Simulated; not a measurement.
# CdRe3: one candidate structure, part 2 of 4

Aim: relax CdRe3 from this start, A15 type (Pm-3n, No. 223), and see where it ends.

DFT PBE, scalar-relativistic, plane waves, PAW.

### 3 Rough relaxation on the coarse mesh (candidate A)

File input.yaml:

```yaml
crystal:
  lattice:
    - [5.1767857798, 0.0, 0.0]
    - [0.0, 5.1767857798, 0.0]
    - [0.0, 0.0, 5.1767857798]
  atoms:
    - { symbol: Cd, position: [0.0, 0.0, 0.0] }
    - { symbol: Cd, position: [0.5, 0.5, 0.5] }
    - { symbol: Re, position: [0.0, 0.5, 0.25] }
    - { symbol: Re, position: [0.0, 0.5, 0.75] }
    - { symbol: Re, position: [0.25, 0.0, 0.5] }
    - { symbol: Re, position: [0.75, 0.0, 0.5] }
    - { symbol: Re, position: [0.5, 0.75, 0.0] }
    - { symbol: Re, position: [0.5, 0.25, 0.0] }
basis:
  ecutwfc: 420
kpoints:
  mp_grid: { grid: [4, 4, 4] }
hamiltonian:
  xc: pbe
scf:
  occupations: { method: gaussian, width: 0.1 }
  lower_state_search: "off"
output:
  forces: true
  stress: true
  eigenvalues: true
relax:
  adjacent_minimum: "off"
  f_tol: 0.04
  max_steps: 70
  cell: { stress_tol: 0.4 }
```

The run is started by

```
dft run input.yaml --threads 1 --pin off --max-ram 2560MiB --backend cpu --events-out ev --progress --plain --runs-dir out
```

Standard output:

```text
Warning: RAYON_NUM_THREADS=1 ignored (pool sized by the plan → 1); use --threads N
Engine: dft, x86_64-unknown-linux-gnu
Pseudopotentials: kind: paw
Pseudopotential: Cd, paw, valence charge 20, recommended cutoff 420 eV (normal), Cd.paw
Pseudopotential: Re, paw, valence charge 15, recommended cutoff 420 eV (normal), Re.paw
Functional definition: PBE
  parameter kappa = 0.804
  parameter beta = 0.06672455060314922
  exchange = pbe_x(kappa = kappa, mu = beta*pi^2/3)
  correlation = pbe_c(beta = beta)
Crystal: 8 atoms, lattice volume = 138.733 Å³
Basis set: ecut = 420 eV, 2721 PW (Γ), exchange–correlation on 72×72×72 points (8 copies of the dense FFT grid, shifted against one another)
Bands: 78, of which v1, the nominal top of the filled ones, is band 65 counted from 1 (64 counted from 0)
Symmetry: 48 space group operations
Space group: Pm-3n (ITA 223), of the structure as read, at distance tolerance 5.2e-5 Å
k-points: 10 of 64
Non-local potential: Cd, projectors of the file, l = 0: 3, l = 1: 2, l = 2: 2, l = 3: 1
Non-local potential: Re, projectors of the file, l = 0: 3, l = 1: 2, l = 2: 2, l = 3: 1
PAW form: soft (Blöchl's): semilocal exchange-correlation on the pseudo side does not see the compensation charge
PAW one-centre angular grid: Cd, 590 points (default); XC on 64 Gauss nodes
PAW one-centre angular grid: Re, 590 points (default); XC on 64 Gauss nodes
Initial density: superposition of atomic densities (neutral atoms: chi_scale 0, normalization atom), corrected by the library's trained network
Initial wavefunctions: pseudopotential atomic-orbital guess
Functional: x = pbe(κ = 0.804, μ = 0.2195149727645171), c = pbe(β = 0.06672455060314922)
SCF iter   1: F=—  HF=-81711.452058 eV  |F-HF|=—  |Δ(HF+E_count)|=         —  Δρ=8.71e-3  dr2=7.36e-2  ethr=1.77e-3  ⟨swp⟩=5.0  Hψ=2337  notcnv=0
preconditioner: auto → Resta (q_TF=auto, 2.699 Å⁻¹)  ε∞=16.7  [insulator: Δε(μ)=0.260 eV  Ē_g=6.464 eV  σ=0.100 eV  W_gap=0.90  n_scr=32 (ndim 8)  ℏωp=25.6 eV  f_vac=0.000  D(μ)=1.90/eV (n_scr^D=6)  ε∞_Penn≈16.7]
SCF iter   2: F=—  HF=-81711.441152 eV  |F-HF|=—  |Δ(HF+E_count)|=   1.09e-2  Δρ=4.49e-3  dr2=1.80e-2  ethr=5.66e-5  ⟨swp⟩=2.0  Hψ=1069  notcnv=0
SCF iter   3: F=—  HF=-81711.437759 eV  |F-HF|=—  |Δ(HF+E_count)|=   3.39e-3  Δρ=9.18e-4  dr2=8.97e-4  ethr=1.38e-5  ⟨swp⟩=2.0  Hψ=1013  notcnv=0
SCF iter   4: F=—  HF=-81711.437647 eV  |F-HF|=—  |Δ(HF+E_count)|=   1.12e-4  Δρ=2.03e-4  dr2=4.15e-5  ethr=6.90e-7  ⟨swp⟩=2.0  Hψ=1052  notcnv=0
SCF iter   5: F=—  HF=-81711.437892 eV  |F-HF|=—  |Δ(HF+E_count)|=   2.45e-4  Δρ=3.18e-5  dr2=1.42e-6  ethr=3.19e-8  ⟨swp⟩=2.1  Hψ=1053  notcnv=0
SCF iter   6: F=-81711.437892 eV  HF=-81711.437892 eV  |F-HF|=1.43e-8  |Δ(HF+E_count)|=   2.36e-7  Δρ=5.63e-6  dr2=3.91e-8  ethr=7.69e-11  ⟨swp⟩=8.1  Hψ=2941  notcnv=0
SCF 1 converged in 6 iterations: F = -81711.437892 eV  dr2 = 3.91e-8
relax step   1: F+E_penalty+E_count = -81711.43789170 eV  Δ(F+E_penalty+E_count) = +0.000e0 eV  max|allowed force component| = 1.438e-17 eV/Å  Δτ_max = 0.0000 Å  P = -19.102 GPa  Ω = 138.733 Å³  (6 SCF iters, dr2 threshold 1.00e-7 eV, accepted)
Crystal: 8 atoms, lattice volume = 119.417 Å³
Basis set: ecut = 420 eV, 2325 PW (Γ), exchange–correlation on 72×72×72 points (8 copies of the dense FFT grid, shifted against one another)
Initial density: handed on by an earlier stage of this run
Initial wavefunctions: those handed on with the density
iter 1 solved again at ethr=1.78e-4 eV; its pass at ethr=3.10e-3 eV (dr2=2.32e-1 eV) is discarded
SCF iter   1: F=—  HF=-81711.864914 eV  |F-HF|=—  |Δ(HF+E_count)|=         —  Δρ=1.14e-2  dr2=2.33e-1  ethr=1.78e-4  ⟨swp⟩=1.0  Hψ=3645  notcnv=0
preconditioner: auto → Resta (q_TF=auto, 2.767 Å⁻¹)  ε∞=15.4  [insulator: Δε(μ)=0.379 eV  Ē_g=7.263 eV  σ=0.100 eV  W_gap=0.88  n_scr=32 (ndim 8)  ℏωp=27.6 eV  f_vac=0.000  D(μ)=1.63/eV (n_scr^D=6)  ε∞_Penn≈15.4]
SCF iter   2: F=—  HF=-81711.815770 eV  |F-HF|=—  |Δ(HF+E_count)|=   4.91e-2  Δρ=5.48e-3  dr2=6.44e-2  ethr=1.78e-4  ⟨swp⟩=2.0  Hψ=1012  notcnv=0
SCF iter   3: F=—  HF=-81711.795377 eV  |F-HF|=—  |Δ(HF+E_count)|=   2.04e-2  Δρ=1.48e-3  dr2=4.91e-3  ethr=4.95e-5  ⟨swp⟩=2.0  Hψ=1075  notcnv=0
SCF iter   4: F=—  HF=-81711.793743 eV  |F-HF|=—  |Δ(HF+E_count)|=   1.63e-3  Δρ=3.48e-4  dr2=9.58e-5  ethr=3.78e-6  ⟨swp⟩=2.0  Hψ=1087  notcnv=0
SCF iter   5: F=—  HF=-81711.793765 eV  |F-HF|=—  |Δ(HF+E_count)|=   2.21e-5  Δρ=4.52e-5  dr2=2.08e-6  ethr=7.37e-8  ⟨swp⟩=2.1  Hψ=1374  notcnv=0
SCF iter   6: F=-81711.793764 eV  HF=-81711.793764 eV  |F-HF|=2.14e-8  |Δ(HF+E_count)|=   2.29e-7  Δρ=7.87e-6  dr2=5.61e-8  ethr=6.15e-10  ⟨swp⟩=5.9  Hψ=2883  notcnv=0
SCF 2 converged in 6 iterations: F = -81711.793764 eV  dr2 = 5.61e-8
relax step   2: F+E_penalty+E_count = -81711.79376441 eV  Δ(F+E_penalty+E_count) = -3.559e-1 eV  max|allowed force component| = 4.958e-17 eV/Å  Δτ_max = 0.0000 Å  P = +18.972 GPa  Ω = 119.417 Å³  energy of the carried Pulay correction = +1.472e-2 eV  (6 SCF iters, dr2 threshold 8.00e-7 eV, accepted)
Crystal: 8 atoms, lattice volume = 128.319 Å³
Basis set: ecut = 420 eV, 2517 PW (Γ), exchange–correlation on 72×72×72 points (8 copies of the dense FFT grid, shifted against one another)
iter 1 solved again at ethr=5.48e-5 eV; its pass at ethr=3.10e-3 eV (dr2=7.13e-2 eV) is discarded
SCF iter   1: F=—  HF=-81712.219690 eV  |F-HF|=—  |Δ(HF+E_count)|=         —  Δρ=5.79e-3  dr2=7.19e-2  ethr=5.48e-5  ⟨swp⟩=1.0  Hψ=3125  notcnv=0
preconditioner: auto → Resta (q_TF=auto, 2.734 Å⁻¹)  ε∞=15.5  [insulator: Δε(μ)=0.341 eV  Ē_g=6.983 eV  σ=0.100 eV  W_gap=0.93  n_scr=32 (ndim 8)  ℏωp=26.6 eV  f_vac=0.000  D(μ)=1.81/eV (n_scr^D=6)  ε∞_Penn≈15.5]
SCF iter   2: F=—  HF=-81712.204437 eV  |F-HF|=—  |Δ(HF+E_count)|=   1.53e-2  Δρ=2.83e-3  dr2=2.07e-2  ethr=5.48e-5  ⟨swp⟩=2.0  Hψ=889  notcnv=0
SCF iter   3: F=—  HF=-81712.197820 eV  |F-HF|=—  |Δ(HF+E_count)|=   6.62e-3  Δρ=7.48e-4  dr2=1.39e-3  ethr=1.59e-5  ⟨swp⟩=2.0  Hψ=1063  notcnv=0
SCF iter   4: F=—  HF=-81712.197368 eV  |F-HF|=—  |Δ(HF+E_count)|=   4.53e-4  Δρ=1.92e-4  dr2=3.24e-5  ethr=1.07e-6  ⟨swp⟩=2.0  Hψ=1111  notcnv=0
SCF iter   5: F=—  HF=-81712.197533 eV  |F-HF|=—  |Δ(HF+E_count)|=   1.66e-4  Δρ=2.83e-5  dr2=9.20e-7  ethr=2.49e-8  ⟨swp⟩=2.0  Hψ=1381  notcnv=0
SCF iter   6: F=-81712.197533 eV  HF=-81712.197533 eV  |F-HF|=5.36e-9  |Δ(HF+E_count)|=   1.12e-7  Δρ=4.25e-6  dr2=1.61e-8  ethr=6.15e-10  ⟨swp⟩=5.4  Hψ=2760  notcnv=0
SCF 3 converged in 6 iterations: F = -81712.197533 eV  dr2 = 1.61e-8
relax step   3: F+E_penalty+E_count = -81712.19753306 eV  Δ(F+E_penalty+E_count) = -4.038e-1 eV  max|allowed force component| = 4.622e-17 eV/Å  Δτ_max = 0.0000 Å  P = -2.730 GPa  Ω = 128.319 Å³  energy of the carried Pulay correction = +7.671e-3 eV  (6 SCF iters, dr2 threshold 8.00e-7 eV, accepted)
Crystal: 8 atoms, lattice volume = 127.127 Å³
iter 1 solved again at ethr=4.99e-7 eV; its pass at ethr=3.10e-3 eV (dr2=6.48e-4 eV) is discarded
SCF iter   1: F=—  HF=-81712.209986 eV  |F-HF|=—  |Δ(HF+E_count)|=         —  Δρ=7.18e-4  dr2=1.02e-3  ethr=4.99e-7  ⟨swp⟩=2.0  Hψ=3008  notcnv=0
preconditioner: auto → Resta (q_TF=auto, 2.738 Å⁻¹)  ε∞=15.8  [insulator: Δε(μ)=0.349 eV  Ē_g=6.950 eV  σ=0.100 eV  W_gap=0.93  n_scr=32 (ndim 8)  ℏωp=26.8 eV  f_vac=0.000  D(μ)=1.79/eV (n_scr^D=6)  ε∞_Penn≈15.8]
SCF iter   2: F=—  HF=-81712.209770 eV  |F-HF|=—  |Δ(HF+E_count)|=   2.16e-4  Δρ=3.45e-4  dr2=2.83e-4  ethr=4.99e-7  ⟨swp⟩=2.0  Hψ=918  notcnv=0
SCF iter   3: F=—  HF=-81712.209833 eV  |F-HF|=—  |Δ(HF+E_count)|=   6.24e-5  Δρ=9.61e-5  dr2=2.32e-5  ethr=2.18e-7  ⟨swp⟩=2.0  Hψ=1067  notcnv=0
iter 4 did not close the SCF: its close was put off for the readings that it lacked (scf_convergence_deferred on its scf_iter line)
SCF iter   4: F=-81712.209825 eV  HF=-81712.209825 eV  |F-HF|=2.18e-7  |Δ(HF+E_count)|=   7.80e-6  Δρ=2.47e-5  dr2=5.19e-7  ethr=1.78e-8  ⟨swp⟩=2.0  Hψ=1101  notcnv=0
iter 5 did not close the SCF: its close was put off for the readings that it lacked (scf_convergence_deferred on its scf_iter line)
SCF iter   5: F=-81712.209825 eV  HF=-81712.209825 eV  |F-HF|=7.68e-9  |Δ(HF+E_count)|=   1.34e-7  Δρ=3.56e-6  dr2=1.43e-8  ethr=3.99e-10  ⟨swp⟩=2.0  Hψ=1382  notcnv=0
SCF iter   6: F=-81712.209825 eV  HF=-81712.209825 eV  |F-HF|=1.16e-10  |Δ(HF+E_count)|=   1.94e-9  Δρ=5.74e-7  dr2=3.10e-10  ethr=1.10e-11  ⟨swp⟩=1.0  Hψ=2042  notcnv=0
SCF 4 converged in 6 iterations: F = -81712.209825 eV  dr2 = 3.10e-10
relax step   4: F+E_penalty+E_count = -81712.20982485 eV  Δ(F+E_penalty+E_count) = -1.229e-2 eV  max|allowed force component| = 3.209e-17 eV/Å  Δτ_max = 0.0000 Å  P = -0.307 GPa  Ω = 127.127 Å³  energy of the carried Pulay correction = +8.588e-3 eV  (6 SCF iters, dr2 threshold 8.00e-7 eV, accepted)
Initial wavefunctions: pseudopotential atomic-orbital guess (no wavefunctions were taken with the density)
iter 1 solved again at ethr=3.68e-8 eV; its pass at ethr=3.10e-3 eV (dr2=4.78e-5 eV) is discarded
SCF iter   1: F=—  HF=-81712.200426 eV  |F-HF|=—  |Δ(HF+E_count)|=         —  Δρ=3.58e-4  dr2=2.36e-5  ethr=3.68e-8  ⟨swp⟩=3.4  Hψ=4232  notcnv=0
preconditioner: auto → Resta (q_TF=auto, 2.738 Å⁻¹)  ε∞=15.8  [insulator: Δε(μ)=0.349 eV  Ē_g=6.960 eV  σ=0.100 eV  W_gap=0.93  n_scr=32 (ndim 8)  ℏωp=26.8 eV  f_vac=0.000  D(μ)=1.79/eV (n_scr^D=6)  ε∞_Penn≈15.8]
SCF iter   2: F=—  HF=-81712.200599 eV  |F-HF|=—  |Δ(HF+E_count)|=   1.73e-4  Δρ=1.83e-4  dr2=6.16e-6  ethr=1.82e-8  ⟨swp⟩=3.0  Hψ=1495  notcnv=0
SCF iter   3: F=—  HF=-81712.200612 eV  |F-HF|=—  |Δ(HF+E_count)|=   1.35e-5  Δρ=2.27e-5  dr2=1.05e-7  ethr=4.74e-9  ⟨swp⟩=2.0  Hψ=1202  notcnv=0
SCF iter   4: F=—  HF=-81712.200612 eV  |F-HF|=—  |Δ(HF+E_count)|=   7.21e-8  Δρ=3.89e-6  dr2=8.96e-9  ethr=8.08e-11  ⟨swp⟩=2.0  Hψ=1372  notcnv=0
iter 5 did not close the SCF: its close was put off for the readings that it lacked (scf_convergence_deferred on its scf_iter line)
SCF iter   5: F=-81712.200612 eV  HF=-81712.200612 eV  |F-HF|=2.04e-10  |Δ(HF+E_count)|=  1.16e-10  Δρ=4.16e-7  dr2=2.51e-10  ethr=6.89e-12  ⟨swp⟩=2.2  Hψ=1143  notcnv=0
SCF iter   6: F=-81712.200612 eV  HF=-81712.200612 eV  |F-HF|=2.91e-11  |Δ(HF+E_count)|=  8.73e-11  Δρ=6.20e-8  dr2=5.80e-12  ethr=1.00e-12  ⟨swp⟩=2.0  Hψ=2144  notcnv=0
SCF 5 converged in 6 iterations: F = -81712.200612 eV  dr2 = 5.80e-12
relax step   5: F+E_penalty+E_count = -81712.20061213 eV  Δ(F+E_penalty+E_count) = +9.213e-3 eV  max|allowed force component| = 3.730e-17 eV/Å  Δτ_max = 0.0000 Å  P = -0.300 GPa  Ω = 127.127 Å³  stress off target by 3.00e-1 GPa  SCF on the basis re-selected at this cell (its energy is not comparable with the rows above)  (6 SCF iters)
basis re-selected at this cell: Δ(F+E_penalty+E_count) = +9.213e-3 eV, ΔP = +0.006 GPa vs the last step (what re-selecting the basis moved, of the pressure what is left beyond the Pulay correction that the steps carried, after the strain that the cell walked since its last selection, with what the two solves' SCF thresholds leave and, on support functions, any second-order correction that the steps lacked; it is no measure of the basis error at this ecutwfc). This SCF's stress stands 3.00e-1 GPa from its target on what of the cell is left free (relax.cell.stress_tol is 4.00e-1 GPa) and its largest allowed force component is 3.73e-17 eV/Å (relax.f_tol is 4.00e-2 eV/Å): within both
SCF converged after 6 iterations
Free energy (F): -81712.200612 eV
Harris-Foulkes:  -81712.200612 eV  (|F-HF|=2.91e-11)
Internal energy: -81712.191642 eV  (E = F + TS)
E sigma→0 (E₀):  -81712.196127 eV
Entropy (-TS):   -0.008970 eV (-1.121 meV/atom)
Fermi energy:    22.121232 eV
--- Per-component energies (eV) ---
  E_band       = -1132.774453
  E_kinetic    = 4243.480475
  E_local      = -10132.087118  (includes V_loc(G=0)·N_el)
  E_nonlocal   = 363.220895
  E_hartree    = 4292.961804
  E_xc         = -2773.454358
  E_vxc        = -2263.658863  (∫ρ·V_xc dr)
  E_paw        = -60115.629520  (= ΣΔE_a)
  E_vpaw       = -1929.653098  (= ΣTr[D̂ρ^β])
  E_aug_tail   = -0.000428  (compensation charges beyond the density's cutoff)
  E_ewald      = -17590.683392
  E_smearing   = -0.008970  (= −TS)
  E_closure    = -0.000000  (closes the sum)
  Σ components = -81712.200612   (vs F -81712.200612, Δ=0.00e0)
--- Forces (eV/Å), atoms counted from 1 ---
  atom   1  Cd     0.00000000    -0.00000000     0.00000000
  atom   2  Cd    -0.00000000    -0.00000000     0.00000000
  atom   3  Re    -0.00000000    -0.00000000     0.00000000
  atom   4  Re     0.00000000     0.00000000    -0.00000000
  atom   5  Re     0.00000000     0.00000000     0.00000000
  atom   6  Re     0.00000000    -0.00000000    -0.00000000
  atom   7  Re     0.00000000     0.00000000    -0.00000000
  atom   8  Re    -0.00000000    -0.00000000     0.00000000
  max |Σ_I F_I| component: 2.26e-17 eV/Å
--- Stress (GPa, compression-positive) ---
       -0.300442       0.000000      -0.000000
        0.000000      -0.300442       0.000000
       -0.000000       0.000000      -0.300442
  P = ⅓ Tr σ = -0.3004 GPa (-3.004 kbar)
--- Band table (eV; the first three rows and the last of 10) ---
  k-point 0: bands = ["-80.7841", "-80.7841", "-58.2881", "-58.2636", "-58.2636", "-58.1533", "-58.1533", "-58.1533", "-41.8448", "-41.8448", "-41.8448", "-41.8446", "-41.8446", "-41.8446", "-20.9281", "-20.9281", "-20.8223", "-20.2832", "-20.2832", "-20.2832", "-20.0262", "-20.0262", "-20.0262", "-20.0261", "-20.0261", "-20.0261", "-19.9512", "-19.9512", "-19.9512", "-19.4581", "-19.4581", "-19.4581", "11.9064", "12.5966", "12.5966", "12.9257", "12.9257", "12.9257", "12.9492", "12.9492", "13.1484", "13.1484", "13.1484", "15.8056", "16.7701", "16.7701", "16.7701", "16.8239", "16.8239", "17.2476", "17.8229", "17.8229", "17.8229", "18.5807", "18.8244", "18.8244", "18.8244", "19.9641", "19.9641", "19.9886", "19.9886", "19.9886", "22.4645", "22.4645", "22.4645", "23.5548", "23.5548", "24.1607", "24.1607", "24.1607", "24.1916", "24.1916", "24.1916", "24.8009", "24.8009", "26.3509", "26.3509", "26.3509"]
  k-point 1: bands = ["-80.7841", "-80.7841", "-58.2817", "-58.2662", "-58.2503", "-58.1706", "-58.1533", "-58.1533", "-41.8448", "-41.8448", "-41.8446", "-41.8446", "-41.8446", "-41.8445", "-20.9207", "-20.8835", "-20.6842", "-20.2774", "-20.2774", "-20.2425", "-20.0640", "-20.0640", "-20.0625", "-20.0153", "-19.9826", "-19.9826", "-19.9624", "-19.9624", "-19.9622", "-19.6820", "-19.4585", "-19.4585", "12.3959", "12.5816", "12.7231", "12.8805", "12.8805", "12.9087", "12.9386", "12.9480", "13.0913", "13.0913", "13.1030", "15.2387", "16.3921", "16.5290", "17.0293", "17.0293", "17.7433", "17.8793", "17.9315", "17.9315", "17.9707", "18.1895", "18.7468", "18.7468", "18.8636", "19.9015", "20.1448", "20.2277", "20.2400", "20.2400", "22.3659", "22.4427", "22.4427", "23.0389", "23.1446", "23.7990", "23.7990", "23.8302", "24.0468", "24.0468", "24.3078", "24.4406", "24.5207", "25.7873", "25.7873", "25.7890"]
  k-point 2: bands = ["-80.7841", "-80.7841", "-58.2729", "-58.2729", "-58.2116", "-58.2116", "-58.1533", "-58.1533", "-41.8447", "-41.8447", "-41.8447", "-41.8447", "-41.8444", "-41.8444", "-20.9011", "-20.9011", "-20.2719", "-20.2719", "-20.2047", "-20.2047", "-20.1466", "-20.1466", "-20.0734", "-20.0734", "-19.9888", "-19.9888", "-19.9851", "-19.9851", "-19.9554", "-19.9554", "-19.4589", "-19.4589", "12.6414", "12.6414", "12.8163", "12.8163", "12.8752", "12.8752", "13.0143", "13.0143", "13.0610", "13.0610", "13.9026", "13.9026", "16.0870", "16.0870", "17.4325", "17.4325", "17.6774", "17.6774", "17.7965", "17.7965", "19.4804", "19.4804", "19.4916", "19.4916", "19.6066", "19.6066", "19.6988", "19.6988", "19.9218", "19.9218", "21.7695", "21.7695", "22.4787", "22.4787", "22.7742", "22.7742", "23.7874", "23.7874", "24.4084", "24.4084", "24.5086", "24.5086", "24.6404", "24.6404", "24.6856", "24.6856"]
  k-point 9: bands = ["-80.7841", "-80.7841", "-58.2128", "-58.2128", "-58.2128", "-58.2128", "-58.2128", "-58.2128", "-41.8445", "-41.8445", "-41.8445", "-41.8445", "-41.8445", "-41.8445", "-20.2369", "-20.2369", "-20.2369", "-20.2369", "-20.2369", "-20.2369", "-20.2251", "-20.2251", "-20.0369", "-20.0369", "-20.0369", "-20.0369", "-20.0369", "-20.0369", "-19.9990", "-19.9990", "-19.9990", "-19.9990", "12.7805", "12.7805", "12.7805", "12.7805", "12.7805", "12.7805", "12.8551", "12.8551", "12.8551", "12.8551", "16.0411", "16.0411", "17.2421", "17.2421", "17.2421", "17.2421", "17.2421", "17.2421", "18.8294", "18.8294", "18.8294", "18.8294", "18.8294", "18.8294", "20.3665", "20.3665", "20.3665", "20.3665", "20.3665", "20.3665", "20.7881", "20.7881", "20.7881", "20.7881", "22.7330", "22.7330", "22.7330", "22.7330", "22.7330", "22.7330", "23.9814", "23.9814", "23.9814", "23.9814", "23.9814", "23.9814"]
--- Relaxed structure (4 steps of the walk, 4 accepted, 1 SCFs on fresh bases) ---
  F+E_penalty+E_count = -81712.20061213 eV   max|allowed force component| = 3.730e-17 eV/Å   (the final SCF, on the basis selected at the relaxed cell)
  cell:  # Å, volume = 127.1274 Å³
    - [5.0282062664893274, 5.155874955286662e-34, 2.0543252740130515e-33]
    - [-5.115751414778596e-34, 5.0282062664893274, 0.0]
    - [1.0271626370065257e-33, 0.0, 5.0282062664893274]
  atoms:
    - { symbol: Cd, position: [-1.9824751848193364e-35, 4.7715041100721975e-36, -8.501512399164164e-36] }
    - { symbol: Cd, position: [0.49999999999999994, 0.49999999999999994, 0.49999999999999994] }
    - { symbol: Re, position: [1.1274797782937079e-35, 0.49999999999999994, 0.24999999999999997] }
    - { symbol: Re, position: [5.074264523147844e-36, 0.49999999999999994, 0.7499999999999999] }
    - { symbol: Re, position: [0.24999999999999997, -1.018001612925555e-34, 0.49999999999999994] }
    - { symbol: Re, position: [0.7499999999999999, 1.3265750259322545e-34, 0.49999999999999994] }
    - { symbol: Re, position: [0.49999999999999994, 0.7499999999999999, 1.6688153968729632e-35] }
    - { symbol: Re, position: [0.49999999999999994, 0.24999999999999997, 1.6688153968729632e-35] }
```

It took 18 s on 1 thread of Intel Xeon 6975P-C (Granite Rapids), shared host; peak memory 0.49 GiB.

Relaxation path:

```csv
step,energy from step 1 (eV/cell),largest force component (eV/Å),pressure (GPa),volume (Å³)
1,0.0000,0.0000,-19.10,138.73
2,-0.3559,0.0000,18.97,119.42
3,-0.7596,0.0000,-2.73,128.32
4,-0.7719,0.0000,-0.31,127.13
5,-0.7627,0.0000,-0.30,127.13
```

Step 1 is the start. Step 5 repeats the geometry before it on a plane-wave basis chosen anew for that cell, so its energy need not be comparable with the rows above.

|  | before | after | change |
| --- | --- | --- | --- |
| a (Å) | 5.177 | 5.028 | -2.9 % |
| b (Å) | 5.177 | 5.028 | -2.9 % |
| c (Å) | 5.177 | 5.028 | -2.9 % |
| volume (Å³/atom) | 17.34 | 15.89 | -8.4 % |
| shortest distance (Å) | 2.588 | 2.514 | -2.9 % |
| space group (0.01 Å) | Pm-3n | Pm-3n | same |

The run keeps the 48 symmetry operations of the start, so it could not have lowered the symmetry.

(Part 2 of 4 ends here.)
